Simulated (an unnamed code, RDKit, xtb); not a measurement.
# C4H7BO3S: which of the isomers drawn lies lowest?

A sample of isomers of C4H7BO3S is drawn. Aim: find which of them has the lowest free energy at 298.15 K, then its properties. The sample is small against all isomers, and the most stable one of this formula need not be in it.

The funnel: GFN2-xTB relaxations, single points with a density functional, relaxations at B3LYP/def2-SVP, harmonic vibrations (at GFN2-xTB), and a last energy at a higher level. All values are calculated.

## Step 1: Possible bonding patterns

Isomers were taken from a list of plausible structures; this is a sample, not all of them. That gives 6 candidates.

```csv
label,SMILES,spin
c344,O=CC1(SB(O)O)CC1,singlet
c558,C=CC(=S)COB(O)O,singlet
c675,C[S@](=O)C1=CO[BH2-][O+]=C1,singlet
c703,C#CC[S@](=O)CB(O)O,singlet
c882,C[S@](=O)/C=C1\COBO1,singlet
c967,C[S@](=O)C1=CC=[O+][BH2-]O1,singlet
```

Candidates are built by distance geometry, with a force field where one applies, in up to four conformers (letters a to d).

## Step 2: First filter: tight binding

All 19 starts are relaxed the same way. One of them, c967b (taken from a list of plausible isomers, embedded by distance geometry and UFF), in full:

start.xyz

```xyz
16
c967b
C     -0.631703     1.349216     2.082385
C      0.892932    -0.498699     0.597882
C      1.581743     0.320171    -0.171662
C      1.950935    -0.164195    -1.539093
B      0.746245    -2.221740    -1.231639
O      1.756287     0.575476     2.868482
O      1.639334    -1.304791    -1.967996
O      0.621829    -1.839445     0.198152
S      0.495401    -0.043672     2.274571
H     -1.514279     1.044913     1.499665
H     -0.101342     2.184383     1.503398
H     -0.944758     1.726795     3.073548
H      1.832684     1.312585     0.123897
H      2.599014     0.511588    -2.133527
H      1.125708    -3.351956    -1.272447
H     -0.374218    -2.198617    -1.730867
```

The run is started by

```sh
$ xtb start.xyz --gfn 2 --opt
```

What it wrote, shortened:

```text
* xtb version 6.7.1
[...]
          :  # basis functions                  49          :
[...]
          :  # electrons                        50          :
[...]
          :  Hamiltonian                  GFN2-xTB          :
[...]
          :  net charge                          0          :
          :  unpaired electrons                  0          :
[...]
   *** convergence criteria satisfied after 13 iterations ***
[...]
   *** GEOMETRY OPTIMIZATION CONVERGED AFTER 31 ITERATIONS ***
[...]
   *** convergence criteria satisfied after 3 iterations ***
[...]
         ::                     SUMMARY                     ::
         :::::::::::::::::::::::::::::::::::::::::::::::::::::
         :: total energy             -28.817118049880 Eh    ::
         :: gradient norm              0.000685344682 Eh/a0 ::
         :: HOMO-LUMO gap              1.917307344507 eV    ::
         ::.................................................::
         :: SCC energy               -29.078077074050 Eh    ::
         :: -> isotropic ES            0.090353178797 Eh    ::
         :: -> anisotropic ES          0.006580841889 Eh    ::
         :: -> anisotropic XC          0.003840359552 Eh    ::
         :: -> dispersion             -0.013348264353 Eh    ::
         :: repulsion energy           0.260959024169 Eh    ::
         :: add. restraining           0.000000000000 Eh    ::
         :: total charge               0.000000000000 e     ::
         :::::::::::::::::::::::::::::::::::::::::::::::::::::
[...]
        25        2.0000           -0.3879474             -10.5566 (HOMO)
        26                         -0.3174876              -8.6393 (LUMO)
[...]
     #   Z          covCN         q      C6AA      α(0)
     1   6          3.742    -0.135    23.176     6.868
     2   6          2.839     0.169    24.349     8.087
     3   6          2.916    -0.121    31.084     9.143
     4   6          2.799     0.180    24.137     8.048
     5   5          3.409     0.326    16.531     6.776
     6   8          0.860    -0.473    23.183     6.456
     7   8          1.622    -0.245    18.088     5.740
     8   8          1.622    -0.277    18.621     5.824
     9  16          2.827     0.424   124.959    18.814
    10   1          0.925     0.074     2.046     2.237
    11   1          0.925     0.074     2.039     2.233
    12   1          0.925     0.077     2.008     2.216
    13   1          0.926     0.084     1.937     2.176
    14   1          0.924     0.065     2.138     2.287
[...]
molecular dipole:
                 x           y           z       tot (Debye)
 q only:       -0.375       0.153       0.157
   full:       -0.239       0.537      -0.026       1.494
molecular quadrupole (traceless):
[...]
          | TOTAL ENERGY              -28.817118049880 Eh   |
          | GRADIENT NORM               0.000685344682 Eh/α |
          | HOMO-LUMO GAP               1.917307344507 eV   |
           -------------------------------------------------
[...]
```

## Step 3: What the search left

19 of the 19 relaxations converged; 3 ended on a minimum already found. 16 distinct structures remain:

```csv
label,start,SMILES after,spin,energy (kcal/mol)
c558a,drawn,C=CC(=S)COB(O)O,singlet,0.0
c558c,drawn,C=CC(=S)COB(O)O,singlet,2.7
c558b,drawn,C=CC(=S)COB(O)O,singlet,4.0
c558d,drawn,C=CC(=S)COB(O)O,singlet,4.3
c344b,drawn,O=CC1(SB(O)O)CC1,singlet,7.0
c344a,drawn,O=CC1(SB(O)O)CC1,singlet,8.3
c344d,drawn,O=CC1(SB(O)O)CC1,singlet,10.4
c882b,drawn,C[S@](=O)/C=C1\COBO1,singlet,15.4
c882a,drawn,C[S@](=O)/C=C1\COBO1,singlet,18.7
c967b,drawn,C[S@](=O)C1=CC=[O+][BH2-]O1,singlet,43.0
c675b,drawn,C[S@](=O)C1=CO[BH2-][O+]=C1,singlet,45.0
c967a,drawn,C[S@](=O)C1=CC=[O+][BH2-]O1,singlet,45.7
c703d,drawn,C#CC[S@](=O)CB(O)O,singlet,48.4
c703b,drawn,C#CC[S@](=O)CB(O)O,singlet,53.5
c703a,drawn,C#CC[S@](=O)CB(O)O,singlet,53.6
c703c,drawn,C#CC[S@](=O)CB(O)O,singlet,54.1
```

## Step 4: Screening with a density functional

A choice of the minima (the low ones first, few conformers of a pattern, up to a cap) and the lowest that fell apart get a single point at r2SCAN-D4/def2-SVP on the tight-binding geometry, and one at HF/STO-3G for comparison. The lowest singlets are also tried as triplets at the same geometry (label ending in t). Within 30 kcal/mol but not screened, among others: c558b, c558d, c344d. The first, c558a:

input.yaml

```yaml
crystal:
  periodic: [false, false, false]
  atoms:
    - {symbol: C, position_ang: [2.183357, 1.089688, -1.493146]}
    - {symbol: C, position_ang: [2.018241, -0.206740, -1.224646]}
    - {symbol: C, position_ang: [1.327779, -0.738028, -0.077810]}
    - {symbol: C, position_ang: [0.457507, 0.147182, 0.776165]}
    - {symbol: B, position_ang: [-0.771522, 2.069829, -0.101873]}
    - {symbol: O, position_ang: [-0.585767, 0.728865, 0.019325]}
    - {symbol: O, position_ang: [0.091388, 2.968238, 0.450532]}
    - {symbol: O, position_ang: [-1.846219, 2.513856, -0.804899]}
    - {symbol: S, position_ang: [1.508301, -2.314004, 0.318844]}
    - {symbol: H, position_ang: [2.734343, 1.409519, -2.361650]}
    - {symbol: H, position_ang: [1.791757, 1.864945, -0.857769]}
    - {symbol: H, position_ang: [2.459631, -0.956251, -1.869674]}
    - {symbol: H, position_ang: [-0.001864, -0.458445, 1.565260]}
    - {symbol: H, position_ang: [1.071944, 0.929252, 1.240091]}
    - {symbol: H, position_ang: [-0.175876, 3.876299, 0.312902]}
    - {symbol: H, position_ang: [-2.400717, 1.817682, -1.154254]}
basis:
  gaussian:
    orbitals: def2-SVP
hamiltonian:
  xc: r2scan
  dispersion: d4
scf:
  lower_state_search: "off"
```

The run is started by

```sh
$ dft run input.yaml --threads 4 --pin off --max-ram 7830MiB --events-out events.jsonl --progress --plain --runs-dir runs
```

What it wrote, shortened:

```text
Warning: RAYON_NUM_THREADS=4 ignored (pool sized by the plan → 4); use --threads N
Functional definition: r2SCAN
  name "r2SCAN"
[...]
1826 factors; their error is unknown
[...]
mean field -21899.49783232 eV, -804.7917013250 hartree, gradient 3.1e-6 eV, S^2 0.000000; 0 other end points of the search recorded, 0 dependent functions left out
reference -21899.49784382 eV, -804.7917017477 hartree; 38, 38 occupied and 127, 127 virtual orbitals, 1826 factors
Total energy: -21899.61766693 eV, -804.7961051656 hartree
Checks for a lower state left out: stability, starts, cluster_reference, orbital_swaps, neighbouring_geometries, increment
```

Run time: 2.6 s. Hardware: 4 threads of Arm Neoverse V1, shared host; peak memory 0.24 GiB.

Relative energies in kcal/mol, each column from its lowest structure that stays in one piece:

```csv
label,SMILES,spin,GFN2-xTB,HF/STO-3G,r2SCAN-D4/def2-SVP
c558a,C=CC(=S)COB(O)O,singlet,0.0,4.2,0.0
c558c,C=CC(=S)COB(O)O,singlet,2.7,7.8,2.3
c344a,O=CC1(SB(O)O)CC1,singlet,8.3,0.2,6.1
c344b,O=CC1(SB(O)O)CC1,singlet,7.0,0.0,7.1
c558at,C=CC(=S)COB(O)O,triplet,–,–,36.8
c882b,C[S@](=O)/C=C1\COBO1,singlet,15.4,93.6,67.9
c882a,C[S@](=O)/C=C1\COBO1,singlet,18.7,96.2,71.7
c344at,O=CC1(SB(O)O)CC1,triplet,–,–,91.1
```

Measured from c558a, GFN2-xTB misplaces c882a by 53 kcal/mol against r2SCAN-D4/def2-SVP, so minima dropped on its energies alone could hide the lowest isomer.

## Step 5: Third filter: density-functional geometries

3 candidates are relaxed at B3LYP/def2-SVP (chosen among the lowest in one piece, one conformer a pattern, with other spins of them). The first, c558a:

Changes to input.yaml since step 4:

```diff
@@ -20,8 +20,5 @@
 basis:
-  gaussian:
-    orbitals: def2-SVP
-hamiltonian:
-  xc: r2scan
-  dispersion: d4
-scf:
-  lower_state_search: "off"
+  gaussian: {orbitals: def2-SVP}
+hamiltonian: {xc: {name: B3LYP}}
+scf: {lower_state_search: "off"}
+relax: {f_tol: 0.006}
```

The run is started by

```sh
$ dft run input.yaml --threads 4 --pin off --max-ram 7830MiB --events-out events.jsonl --progress --plain --runs-dir runs
```

What it wrote, shortened:

```text
Warning: RAYON_NUM_THREADS=4 ignored (pool sized by the plan → 4); use --threads N
[...]
Functional definition: B3LYP
  name "B3LYP"
[...]
1808 factors; integrals over basis functions are off by at most 2.8e-4 eV
[...]
mean field -21906.79637108 eV, -805.0599176772 hartree, gradient 5.7e-6 eV, S^2 0.000000; 0 other end points of the search recorded, 0 dependent functions left out
[...]
reference -21906.79664446 eV, -805.0599277238 hartree; 38, 38 occupied and 127, 127 virtual orbitals, 1808 factors
relax step   1: F+E_penalty+E_count = -21906.79637108 eV  Δ(F+E_penalty+E_count) = +0.000e0 eV  max|allowed force component| = 6.809e-1 eV/Å  Δτ_max = 0.0000 Å  (18 SCF iters, accepted)
[...]
relax step   4: F+E_penalty+E_count = -21906.85330657 eV  Δ(F+E_penalty+E_count) = -2.327e-3 eV  max|allowed force component| = 7.057e-2 eV/Å  Δτ_max = 0.0274 Å  (23 SCF iters, accepted)
[...]
Atom 7 at    -1.879797     2.531397    -0.795553 Å, force    -0.000776    -0.000084     0.001555 eV/Å
Atom 8 at     1.437197    -2.360576     0.295526 Å, force    -0.001249     0.002706    -0.001313 eV/Å
Atom 9 at     2.803352     1.398908    -2.367780 Å, force     0.002082    -0.000057     0.001396 eV/Å
Atom 10 at     1.772276     1.891244    -0.897839 Å, force    -0.000230     0.000098    -0.000037 eV/Å
Atom 11 at     2.515794    -0.966598    -1.864506 Å, force    -0.001405    -0.000087    -0.001123 eV/Å
Atom 12 at     0.036267    -0.431877     1.601776 Å, force     0.000101     0.000059    -0.000143 eV/Å
Atom 13 at     1.102652     0.948929     1.212599 Å, force    -0.000230    -0.000210    -0.000163 eV/Å
Atom 14 at    -0.195612     3.880760     0.319052 Å, force    -0.000323     0.000059    -0.000428 eV/Å
Atom 15 at    -2.406779     1.806699    -1.155800 Å, force    -0.000232     0.000118     0.000069 eV/Å
Dipole moment:    -0.065795     0.547469    -0.181857 e Å
Checks for a lower state left out: stability, starts, cluster_reference, orbital_swaps, neighbouring_geometries, increment
```

Run time: 42 s. Hardware: 4 threads of Arm Neoverse V1, shared host; peak memory 0.48 GiB.

Energy change by step (eV): 0.0000, -0.0501, -0.0546, -0.0569, -0.0576, -0.0578, -0.0579, -0.0580, -0.0580, -0.0581, -0.0581, -0.0581, -0.0581.

After the run. Bond lengths: C1–C2 1.347 Å, C2–C3 1.465 Å, C3–C4 1.524 Å, C4–O6 1.418 Å, B5–O6 1.364 Å, B5–O7 1.369 Å, B5–O8 1.366 Å, C3–S9 1.643 Å, C1–H10 1.094 Å, C1–H11 1.093 Å, C2–H12 1.094 Å, C4–H13 1.099 Å, C4–H14 1.104 Å, O7–H15 0.965 Å, O8–H16 0.966 Å. Some angles: C1–C2–C3 126.0°, C2–C3–C4 119.3°, C2–C3–S9 120.4°, C4–C3–S9 120.2°, C3–C4–O6 111.3°, C4–O6–B5 123.7°, O6–B5–O7 120.6°, O6–B5–O8 119.5°, O7–B5–O8 119.9°, C1–C2–H12 119.5°.

## Step 6: Ranking at B3LYP/def2-SVP

```csv
label,spin,r2SCAN-D4/def2-SVP (kcal/mol),"B3LYP/def2-SVP, relaxed (kcal/mol)",time
c558a,singlet,0.0,0.0,42 s
c344a,singlet,6.1,10.6,35 s
c558at,triplet,36.8,35.2,1.9 min
```

c558a: Bond lengths: C1–C2 1.347 Å, C2–C3 1.465 Å, C3–C4 1.524 Å, C4–O6 1.418 Å, B5–O6 1.364 Å, B5–O7 1.369 Å, B5–O8 1.366 Å, C3–S9 1.643 Å, C1–H10 1.094 Å, C1–H11 1.093 Å, C2–H12 1.094 Å, C4–H13 1.099 Å, C4–H14 1.104 Å, O7–H15 0.965 Å, O8–H16 0.966 Å. Some angles: C1–C2–C3 126.0°, C2–C3–C4 119.3°, C2–C3–S9 120.4°, C4–C3–S9 120.2°, C3–C4–O6 111.3°, C4–O6–B5 123.7°, O6–B5–O7 120.6°, O6–B5–O8 119.5°, O7–B5–O8 119.9°, C1–C2–H12 119.5°.

c344a: Bond lengths: C1–C2 1.484 Å, C2–C3 1.542 Å, C2–C4 1.526 Å, C3–C4 1.485 Å, C1–O6 1.213 Å, B5–O7 1.360 Å, B5–O8 1.347 Å, C2–S9 1.816 Å, B5–S9 1.867 Å, C1–H10 1.120 Å, O7–H11 0.968 Å, O8–H12 0.981 Å, C3–H13 1.092 Å, C3–H14 1.095 Å, C4–H15 1.095 Å, C4–H16 1.093 Å. Some angles: C1–C2–C3 113.1°, C1–C2–C4 115.5°, C1–C2–S9 121.3°, C3–C2–C4 57.9°, C3–C2–S9 118.9°, C4–C2–S9 114.2°, C2–C1–O6 126.8°, C2–C3–C4 60.5°, C2–C4–C3 61.6°, O7–B5–O8 121.7°.

c558at: Bond lengths: C1–C2 1.374 Å, C2–C3 1.416 Å, C3–C4 1.514 Å, C4–O6 1.423 Å, B5–O6 1.366 Å, B5–O7 1.369 Å, B5–O8 1.367 Å, C3–S9 1.735 Å, C1–H10 1.092 Å, C1–H11 1.092 Å, C2–H12 1.097 Å, C4–H13 1.103 Å, C4–H14 1.102 Å, O7–H15 0.965 Å, O8–H16 0.966 Å. Some angles: C1–C2–C3 126.6°, C2–C3–C4 123.5°, C2–C3–S9 121.0°, C4–C3–S9 115.4°, C3–C4–O6 112.2°, C4–O6–B5 122.9°, O6–B5–O7 120.8°, O6–B5–O8 119.5°, O7–B5–O8 119.7°, C1–C2–H12 117.2°.

(Part 1 of 2 ends here.)
